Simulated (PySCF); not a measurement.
# IrF6 (-2): ligand-field states

Wanted: ligand-field states for IrF6 (-2).

Computed with PySCF 2.14.0 and routines of our own; the level stands in each step. Atoms count from 0.

## 1. The system as given

7 atoms, charge -2, states of the metal's open shell are computed; geometry from: model geometry, bond lengths from ionic radii.

## 2. Ligand-field states: state-averaged CASSCF in water

The job: settings as JSON, then the geometry in Å.

```
{"job": {"kind": "lf", "basis": {"metal": "x2c-TZVPall", "ligand": "x2c-SVPall"}, "nevpt": true, "solvent": "water"}, "charge": -2, "metal": "Ir", "open_shell": "d5"}
Ir     0.000000     0.000000     0.000000
F      0.000000     0.000000     1.925000
F      0.000000     0.000000    -1.925000
F      1.925000     0.000000     0.000000
F     -1.925000     0.000000     0.000000
F      0.000000     1.925000     0.000000
F     -0.000000    -1.925000     0.000000
```

Level: state-averaged CASSCF of the metal d shell, SC-NEVPT2 on the averaged canonical orbitals, state-interaction spin-orbit coupling.

Launch:

```
$ OMP_NUM_THREADS=1 python lf_run.py task.json out
```

This one command runs all jobs of the session in turn.

The program printed:

```text
basis functions 165, electrons 133, active (5e, 5o)
stage 1: DIIS on the effective Fock matrix, level shift 0.30
cycle   1  E = -18418.7344261060  dE = -1.842e+04  max|g| = 2.910e+00
cycle   2  E = -18421.2639315241  dE = -2.530e+00  max|g| = 1.586e+00
cycle   3  E = -18422.9987548887  dE = -1.735e+00  max|g| = 7.089e-01
cycle   4  E = -18423.3278551838  dE = -3.291e-01  max|g| = 8.097e-02
cycle   5  E = -18423.3379490762  dE = -1.009e-02  max|g| = 4.411e-02
cycle   6  E = -18423.3412187456  dE = -3.270e-03  max|g| = 1.056e-02
cycle   7  E = -18423.3416061644  dE = -3.874e-04  max|g| = 7.187e-03
cycle   8  E = -18423.3416725212  dE = -6.636e-05  max|g| = 3.585e-03
cycle   9  E = -18423.3416989993  dE = -2.648e-05  max|g| = 1.842e-03
cycle  10  E = -18423.3417021741  dE = -3.175e-06  max|g| = 8.509e-04
cycle  11  E = -18423.3417031849  dE = -1.011e-06  max|g| = 6.035e-04
cycle  12  E = -18423.3417036261  dE = -4.412e-07  max|g| = 3.359e-04
cycle  13  E = -18423.3417037434  dE = -1.173e-07  max|g| = 2.111e-04
cycle  14  E = -18423.3417037886  dE = -4.522e-08  max|g| = 1.330e-04
cycle  15  E = -18423.3417038081  dE = -1.951e-08  max|g| = 7.465e-05
cycle  16  E = -18423.3417038136  dE = -5.457e-09  max|g| = 4.754e-05
cycle  17  E = -18423.3417038156  dE = -2.023e-09  max|g| = 2.869e-05
cycle  18  E = -18423.3417038164  dE = -8.040e-10  max|g| = 1.823e-05
cycle  19  E = -18423.3417038167  dE = -3.092e-10  max|g| = 1.102e-05
cycle  20  E = -18423.3417038168  dE = -1.273e-10  max|g| = 7.100e-06
converged average energy = -18423.3417038168

 mult deg   label        CASSCF/cm-1   NEVPT2/cm-1
   2   3   2T2g                0.0           0.0
   4   3   4T1g            19949.9       24166.5
   4   3   4T2g            25901.8       28641.3
   2   3   2T1g            29719.0       33068.8
   2   1   2A2g            30129.5       33650.5
   2   3   2T2g            32377.1       35533.2
   2   2   2Eg             34150.8       36909.0
   6   1   6A1g            30005.3       40499.2
   2   3   2T1g            39603.8       41043.6
   2   3   2T2g            40754.9       41230.9
   2   1   2A1g            44382.0       44470.8
   2   2   2Eg             50790.7       51932.3
   4   1   4A1g            50165.4       57920.8
   4   2   4Eg             51432.0       58903.5
   4   3   4T2g            53802.7       61056.6
   4   2   4Eg             56089.5       61872.2
   2   1   2A1g            60105.0       66780.1
   2   3   2T2g            62453.1       68489.3
   4   1   4A2g            66052.3       68712.1
   4   3   4T1g            63803.5       69374.5
   2   2   2Eg             64515.6       69822.7
   2   3   2T2g            67158.5       72127.2
   2   3   2T1g            67449.7       72357.3
   2   1   2A2g            69398.8       73274.4
   2   3   2T1g            69729.4       73373.4
   2   1   2A1g            71876.0       74871.7
   2   2   2Eg             72323.3       75157.8
   2   3   2T1g            75841.7       79712.2
   2   3   2T2g            79340.2       81692.6
   2   2   2Eg             81842.1       82440.1
   2   3   2T1g            92365.1       92052.3
   2   3   2T2g            95674.2       95436.4
   4   3   4T1g            88764.7       97700.9
   4   3   4T2g            94974.5      102299.5
   2   3   2T1g            98949.2      105813.2
   2   1   2A2g            98741.1      106825.9
   2   3   2T2g           104093.5      108742.8
   2   2   2Eg            103909.2      110359.0
   2   3   2T2g           109025.9      114037.9
   2   3   2T1g           113464.0      116169.7
   2   1   2A1g           114318.5      117866.4
   2   2   2Eg            127424.8      127876.4
   2   3   2T2g           140387.1      147410.6

spin-orbit levels / cm-1
      0.00  x2  2T2g 0.91 4T1g 0.06
   7625.65  x4  2T2g 0.93 4T1g 0.04
  26517.19  x4  4T1g 0.68 4T2g 0.15 6A1g 0.05
  29157.00  x2  4T1g 0.80 6A1g 0.08 2T2g 0.05
  30262.66  x4  4T1g 0.81 4T2g 0.13
  31481.67  x2  4T1g 0.83 4T2g 0.13
  34402.44  x2  4T2g 0.81 4T1g 0.12
  34838.51  x4  4T2g 0.58 4T1g 0.20 2T1g 0.12
  34966.57  x2  4T2g 0.70 2A2g 0.16 2T2g 0.05
  34983.05  x4  4T2g 0.72 2T2g 0.16 4T1g 0.06
  37298.71  x4  2T1g 0.65 4T2g 0.18 2Eg 0.08
  39518.13  x2  2T2g 0.46 2A2g 0.42 2T2g 0.05
  40551.28  x2  2T1g 0.77 2T1g 0.14 2A1g 0.04
  42868.83  x2  2T2g 0.39 2A2g 0.33 4T2g 0.22
  43300.50  x4  2T2g 0.54 2T2g 0.22 4T2g 0.07
  44373.25  x4  2Eg 0.67 2T2g 0.16
  45350.97  x4  2T1g 0.26 2T2g 0.24 2T2g 0.18
  48265.72  x2  2T1g 0.71 2T1g 0.16 2A1g 0.05
  48537.30  x2  6A1g 0.87 4T1g 0.08
  48601.58  x4  6A1g 0.84 4T1g 0.09 4T1g 0.03
```

Run time: 28 s. Hardware: 1 thread of Arm Neoverse V2, shared host; peak memory 0.45 GiB.

Warnings kept with the result: strongly covalent, metal-shell active space is small for this complex.

In short:

```csv
quantity,value
spin-orbit constant ζ,4096 cm⁻¹
```

Powder susceptibility:

| T (K) | χT (cm³ K/mol) | μ(eff) |
| --- | --- | --- |
| 2 | 0.383 | 1.75 |
| 5 | 0.383 | 1.75 |
| 10 | 0.384 | 1.75 |
| 20 | 0.385 | 1.76 |
| 30 | 0.387 | 1.76 |
| 50 | 0.390 | 1.77 |
| 75 | 0.394 | 1.78 |
| 100 | 0.398 | 1.78 |
| 150 | 0.406 | 1.80 |
| 200 | 0.414 | 1.82 |
| 250 | 0.423 | 1.84 |
| 300 | 0.431 | 1.86 |

Orbitals, density, ELF and potential are computed afterwards from the orbital file.

The spin density lies nearest to Ir0 83 %.

## 3. Ligand-field states: state-averaged CASSCF (axial bond length × 0.9) in water

The job: settings as JSON, then the geometry in Å.

```
{"job": {"kind": "lf", "basis": {"metal": "x2c-TZVPall", "ligand": "x2c-SVPall"}, "nevpt": true, "solvent": "water", "reuse": true}, "charge": -2, "metal": "Ir", "open_shell": "d5"}
Ir     0.000000     0.000000     0.000000
F      0.000000     0.000000     1.732500
F      0.000000     0.000000    -1.732500
F      1.925000     0.000000     0.000000
F     -1.925000     0.000000     0.000000
F      0.000000     1.925000     0.000000
F     -0.000000    -1.925000     0.000000
```

With the program's defaults for keys left out, this is: state-averaged CASSCF of the metal d shell, SC-NEVPT2 on the averaged canonical orbitals, state-interaction spin-orbit coupling.

The program printed:

```text
basis functions 165, electrons 133, active (5e, 5o)
start from the orbitals of the previous structure
stage 1: DIIS on the effective Fock matrix, level shift 0.30
cycle   1  E = -18420.3513051898  dE = -1.842e+04  max|g| = 2.254e+01
cycle   2  E = -18423.1284899320  dE = -2.777e+00  max|g| = 4.025e-01
cycle   3  E = -18423.2302363096  dE = -1.017e-01  max|g| = 1.305e-01
cycle   4  E = -18423.2414445419  dE = -1.121e-02  max|g| = 4.529e-02
cycle   5  E = -18423.2442930401  dE = -2.848e-03  max|g| = 2.594e-02
cycle   6  E = -18423.2448677896  dE = -5.747e-04  max|g| = 1.488e-02
cycle   7  E = -18423.2450780454  dE = -2.103e-04  max|g| = 8.899e-03
cycle   8  E = -18423.2451621846  dE = -8.414e-05  max|g| = 4.930e-03
cycle   9  E = -18423.2452014968  dE = -3.931e-05  max|g| = 3.073e-03
cycle  10  E = -18423.2452158259  dE = -1.433e-05  max|g| = 2.061e-03
cycle  11  E = -18423.2452214042  dE = -5.578e-06  max|g| = 1.328e-03
cycle  12  E = -18423.2452237181  dE = -2.314e-06  max|g| = 7.443e-04
cycle  13  E = -18423.2452244337  dE = -7.157e-07  max|g| = 3.922e-04
cycle  14  E = -18423.2452246310  dE = -1.973e-07  max|g| = 2.010e-04
cycle  15  E = -18423.2452246830  dE = -5.204e-08  max|g| = 9.986e-05
cycle  16  E = -18423.2452246955  dE = -1.250e-08  max|g| = 4.904e-05
cycle  17  E = -18423.2452246985  dE = -3.041e-09  max|g| = 2.334e-05
cycle  18  E = -18423.2452246992  dE = -6.730e-10  max|g| = 1.122e-05
cycle  19  E = -18423.2452246994  dE = -1.637e-10  max|g| = 5.354e-06
converged average energy = -18423.2452246994

 mult deg   label        CASSCF/cm-1   NEVPT2/cm-1
   2   2   2Eg                 0.0           0.0
   2   1   2B2g             5868.4        5930.3
   4   1   4B2g            20241.0       22533.3
   4   2   4Eg             20568.0       24754.4
   2   2   2Eg             30744.7       34031.7
   2   1   2A1g            32741.5       34072.2
   2   1   2A2g            33453.7       34535.2
   2   1   2B2g            34447.9       34677.5
   4   1   4A2g            32976.5       35354.5
   2   1   2B1g            33641.4       36350.4
   2   2   2Eg             34030.2       36755.5
   2   1   2A2g            41475.2       43023.2
   4   2   4Eg             41620.7       43285.3
   2   1   2B1g            42715.9       44774.7
   2   1   2B2g            45173.1       46388.6
   2   1   2B1g            51009.7       50698.5
   6   1   6A1g            41781.5       50838.4
   2   2   2Eg             52640.5       52953.9
   2   1   2A1g            53796.2       53199.4
   2   2   2Eg             57666.7       57131.7
   4   1   4B1g            52293.5       57227.0
   4   1   4A1g            61124.8       67582.2
   4   2   4Eg             63989.0       68683.3
   2   1   2A2g            65248.1       68829.9
   4   1   4A1g            63660.5       69607.5
   2   1   2A1g            66226.3       69825.1
   2   2   2Eg             65000.5       69962.9
   2   1   2A1g            68494.6       70174.2
   4   1   4B2g            64222.8       70299.3
   4   1   4B1g            64202.3       70300.1
   2   1   2B1g            68513.9       71288.8
   4   1   4A1g            69890.9       73435.7
   2   1   2B2g            70869.8       74477.9
   2   1   2A1g            71951.2       76920.2
   2   2   2Eg             77541.7       77606.1
   2   2   2Eg             74831.3       77916.5
   4   1   4A2g            73949.2       78247.1
   2   1   2A1g            78083.5       79398.1
   2   1   2B1g            77034.9       80592.7
   2   1   2B2g            77258.5       81121.3
   4   2   4Eg             77273.5       81690.1
   2   2   2Eg             81871.3       83039.8
   2   1   2B1g            84383.5       85766.3
   2   1   2B2g            85501.9       86797.3
   2   1   2A1g            86758.1       86888.7
   2   1   2A2g            84896.4       87752.8
   4   1   4B1g            88125.8       89215.4
   2   2   2Eg             87880.4       90781.3
   2   1   2A2g            89539.9       91281.2
   2   2   2Eg             92632.2       93551.9
   2   2   2Eg             97964.6       96666.6
   2   1   2B1g           102063.2      101753.1
   2   1   2A1g           103766.2      102593.1
   4   2   4Eg             99793.9      105537.7
   4   1   4A2g           100834.6      108326.1
   2   1   2A2g           111023.7      111165.7
   2   1   2A2g           107921.5      111241.4
   2   1   2B2g           116634.7      114658.7
   2   2   2Eg            110977.9      115195.9
   2   1   2B2g           113557.3      116903.2

spin-orbit levels / cm-1
      0.00  x2  2Eg 0.82 2B2g 0.11 4Eg 0.03
   6177.23  x2  2Eg 0.94
  10885.11  x2  2B2g 0.82 2Eg 0.12
  23927.68  x2  4B2g 0.47 4Eg 0.42
  26550.19  x2  4B2g 0.80 4Eg 0.16
  28273.75  x2  4Eg 0.79 4B2g 0.12
  30322.54  x2  4Eg 0.55 4B2g 0.33
  30583.12  x2  4Eg 0.75 4B2g 0.08 2A1g 0.07
  30765.39  x2  4Eg 0.82 2A2g 0.08 4B2g 0.04
  35965.77  x2  2Eg 0.61 2B2g 0.23 2Eg 0.03
  36525.76  x2  2A1g 0.25 4A2g 0.23 2A2g 0.15
  37842.30  x2  2B2g 0.41 2Eg 0.26 2Eg 0.14
  38138.33  x2  4A2g 0.47 2A2g 0.17 2Eg 0.10
  39564.68  x2  4A2g 0.85 6A1g 0.05 4Eg 0.03
  40775.15  x2  2A1g 0.50 2A2g 0.32 4Eg 0.08
  41927.98  x2  2B1g 0.69 2Eg 0.14 4B2g 0.04
  42083.59  x2  2Eg 0.72 2Eg 0.08 2A2g 0.05
  42858.95  x2  2Eg 0.62 2A2g 0.19 2A1g 0.11
  43860.69  x2  2Eg 0.57 2B2g 0.24 2B1g 0.06
  45362.40  x2  2A2g 0.43 4Eg 0.38 4A2g 0.05
  47576.04  x2  4Eg 0.48 2B2g 0.34 2B1g 0.03
  47722.11  x2  4Eg 0.73 2A2g 0.13 2Eg 0.07
  47987.04  x2  4Eg 0.61 2A2g 0.28 4A2g 0.06
  48259.67  x2  4Eg 0.70 2B1g 0.13 2B1g 0.03
  50928.38  x2  2B1g 0.55 2B2g 0.17 4Eg 0.11
  52783.01  x2  2B2g 0.33 4Eg 0.28 2B1g 0.16
  55996.51  x2  2B1g 0.52 2Eg 0.22 6A1g 0.07
  57114.17  x2  6A1g 0.87 2A1g 0.04 4A2g 0.04
  57143.75  x2  6A1g 0.88 4A2g 0.03
  57282.37  x2  6A1g 0.74 4Eg 0.12 2B1g 0.03
```

Run time: 20 s. Hardware: 1 thread of Arm Neoverse V2, shared host; peak memory 0.47 GiB.

Warnings kept with the result: strongly covalent, metal-shell active space is small for this complex.

In short:

| quantity | value |
| --- | --- |
| spin-orbit constant ζ | 4060 cm⁻¹ |

Powder susceptibility:

```csv
T (K),χT (cm³ K/mol),μ(eff)
2,0.426,1.85
20,0.429,1.85
100,0.440,1.88
300,0.467,1.93
```

## 4. Ligand-field states: state-averaged CASSCF (axial bond length × 0.95) in water

Settings changed since step 3:

```diff
@@ -2,4 +2,4 @@
 Ir     0.000000     0.000000     0.000000
-F      0.000000     0.000000     1.732500
-F      0.000000     0.000000    -1.732500
+F      0.000000     0.000000     1.828700
+F      0.000000     0.000000    -1.828700
 F      1.925000     0.000000     0.000000
```

With the program's defaults for keys left out, this is: state-averaged CASSCF of the metal d shell, SC-NEVPT2 on the averaged canonical orbitals, state-interaction spin-orbit coupling.

The program printed:

```text
basis functions 165, electrons 133, active (5e, 5o)
start from the orbitals of the previous structure
stage 1: DIIS on the effective Fock matrix, level shift 0.30
cycle   1  E = -18422.2666120573  dE = -1.842e+04  max|g| = 1.749e+01
cycle   2  E = -18423.2740673402  dE = -1.007e+00  max|g| = 2.480e-01
cycle   3  E = -18423.3044056283  dE = -3.034e-02  max|g| = 7.321e-02
cycle   4  E = -18423.3072333515  dE = -2.828e-03  max|g| = 2.091e-02
cycle   5  E = -18423.3077041005  dE = -4.707e-04  max|g| = 1.131e-02
cycle   6  E = -18423.3078643864  dE = -1.603e-04  max|g| = 6.850e-03
cycle   7  E = -18423.3079181823  dE = -5.380e-05  max|g| = 4.153e-03
cycle   8  E = -18423.3079387923  dE = -2.061e-05  max|g| = 2.264e-03
cycle   9  E = -18423.3079471934  dE = -8.401e-06  max|g| = 1.405e-03
cycle  10  E = -18423.3079499450  dE = -2.752e-06  max|g| = 8.115e-04
cycle  11  E = -18423.3079507370  dE = -7.920e-07  max|g| = 4.619e-04
cycle  12  E = -18423.3079509746  dE = -2.376e-07  max|g| = 2.394e-04
cycle  13  E = -18423.3079510408  dE = -6.625e-08  max|g| = 1.150e-04
cycle  14  E = -18423.3079510578  dE = -1.700e-08  max|g| = 5.285e-05
cycle  15  E = -18423.3079510616  dE = -3.751e-09  max|g| = 2.378e-05
cycle  16  E = -18423.3079510623  dE = -7.603e-10  max|g| = 1.038e-05
cycle  17  E = -18423.3079510625  dE = -1.419e-10  max|g| = 4.469e-06
converged average energy = -18423.3079510625

 mult deg   label        CASSCF/cm-1   NEVPT2/cm-1
   2   2   2Eg                 0.0           0.0
   2   1   2B2g             2388.8        2511.6
   4   2   4Eg             20570.5       24732.0
   4   1   4B2g            23572.2       26006.2
   4   1   4A2g            26481.7       30030.2
   2   2   2Eg             30642.3       33913.7
   4   2   4Eg             33142.2       35650.9
   2   1   2B1g            32441.1       35750.9
   2   2   2Eg             33684.3       36649.9
   2   1   2A1g            34989.7       36974.1
   2   1   2A2g            34987.0       37568.6
   2   1   2B2g            36734.2       38118.5
   2   1   2A2g            37804.4       39128.8
   2   1   2B1g            38477.1       41022.9
   2   1   2B2g            40232.2       41577.1
   6   1   6A1g            35906.9       45906.6
   2   2   2Eg             45433.1       46438.3
   2   1   2A1g            48530.3       48532.0
   2   2   2Eg             48588.4       48975.2
   2   1   2B1g            50617.7       50773.7
   4   1   4B1g            54470.9       60243.3
   2   1   2A1g            59083.6       60390.4
   4   1   4A1g            55840.4       63160.1
   4   1   4A1g            57516.2       64499.3
   4   2   4Eg             59425.5       65847.7
   4   1   4B1g            59515.0       65930.3
   4   1   4B2g            59100.0       66006.5
   4   1   4A1g            62964.8       67884.3
   2   2   2Eg             65225.9       70634.3
   2   1   2A1g            65550.2       71550.3
   2   1   2A2g            67858.6       71758.5
   2   1   2B2g            67899.3       73236.3
   2   1   2A1g            69234.1       73481.0
   2   1   2B1g            69022.7       73756.6
   4   1   4A2g            69001.4       74169.4
   4   2   4Eg             70085.6       75183.0
   2   2   2Eg             70861.7       75553.6
   2   1   2A1g            73152.1       76094.0
   2   1   2B1g            73096.8       76285.1
   2   1   2B2g            72863.2       77282.3
   2   2   2Eg             74836.7       77950.7
   4   1   4B1g            75682.0       78134.7
   2   2   2Eg             76927.9       80256.8
   2   1   2B1g            78273.8       80585.1
   2   1   2A1g            79397.3       81276.0
   2   1   2A2g            77841.2       81739.0
   2   1   2B2g            82369.0       84292.2
   2   2   2Eg             81627.7       85117.6
   2   1   2A2g            82306.6       85438.2
   2   2   2Eg             85525.3       86942.9
   2   1   2B1g            90129.5       91008.7
   2   2   2Eg             93549.9       91862.5
   2   1   2A1g            91832.6       91977.3
   2   1   2A2g            99739.2       99510.7
   4   1   4A2g            94840.0      103282.7
   4   2   4Eg             95893.8      103483.4
   2   1   2B2g           104352.8      103562.3
   2   2   2Eg            108545.7      109151.8
   4   2   4Eg            102891.8      109878.2
   2   1   2A2g           104707.4      110414.2

spin-orbit levels / cm-1
      0.00  x2  2Eg 0.73 2B2g 0.19 4Eg 0.03
   6851.45  x2  2Eg 0.94
   8692.88  x2  2B2g 0.73 2Eg 0.20
  25684.72  x2  4Eg 0.65 4B2g 0.21 2B1g 0.03
  29099.61  x2  4Eg 0.83 4B2g 0.06 6A1g 0.04
  29310.51  x2  4Eg 0.55 4B2g 0.35
  30822.78  x2  4Eg 0.60 4A2g 0.14 4B2g 0.07
  32315.58  x2  4B2g 0.45 4Eg 0.36 2Eg 0.05
  32557.94  x2  4B2g 0.59 4Eg 0.25 2B1g 0.03
  33436.48  x2  4A2g 0.48 4Eg 0.29 4Eg 0.09
  34806.25  x2  4A2g 0.81 4Eg 0.06 6A1g 0.04
  36890.26  x2  2Eg 0.76 2B2g 0.05 4B2g 0.04
  38539.12  x2  2A2g 0.24 2Eg 0.24 4Eg 0.18
  39646.43  x2  4Eg 0.66 2Eg 0.13 2Eg 0.13
  40021.09  x2  2B1g 0.37 2B2g 0.28 2Eg 0.14
  40535.37  x2  4Eg 0.48 2B2g 0.14 2B1g 0.11
  40710.22  x2  4Eg 0.60 2Eg 0.11 4A2g 0.09
  40943.54  x2  4Eg 0.52 2Eg 0.29 2B2g 0.07
  42694.44  x2  2A2g 0.31 2A2g 0.25 2Eg 0.15
  43595.02  x2  2Eg 0.50 4Eg 0.11 2A1g 0.10
  43702.31  x2  2B1g 0.33 4Eg 0.30 2Eg 0.17
  44337.70  x2  2A1g 0.55 2A2g 0.18 2Eg 0.09
  45646.70  x2  2A2g 0.45 2A2g 0.22 2Eg 0.13
  46294.23  x2  2B2g 0.52 2Eg 0.11 2Eg 0.10
  46965.25  x2  2B2g 0.38 4Eg 0.21 2Eg 0.12
  48116.26  x2  2B1g 0.63 4Eg 0.12 2B2g 0.09
  51927.04  x2  2Eg 0.82 2Eg 0.05 2A2g 0.03
  52154.12  x2  2Eg 0.71 2B2g 0.12 4Eg 0.04
  52951.76  x2  6A1g 0.86 4Eg 0.05 4Eg 0.03
  52965.30  x2  6A1g 0.88 4Eg 0.03
```

It took 18 s on 1 thread of Arm Neoverse V2, shared host; peak memory 0.48 GiB.

Warnings kept with the result: strongly covalent, metal-shell active space is small for this complex.

Key values:

```
             quantity      value
spin-orbit constant ζ  4095 cm⁻¹
```

Powder susceptibility:

| T (K) | χT (cm³ K/mol) | μ(eff) |
| --- | --- | --- |
| 2 | 0.391 | 1.77 |
| 20 | 0.394 | 1.77 |
| 100 | 0.406 | 1.80 |
| 300 | 0.437 | 1.87 |

(Continued in part 2 of 2.)
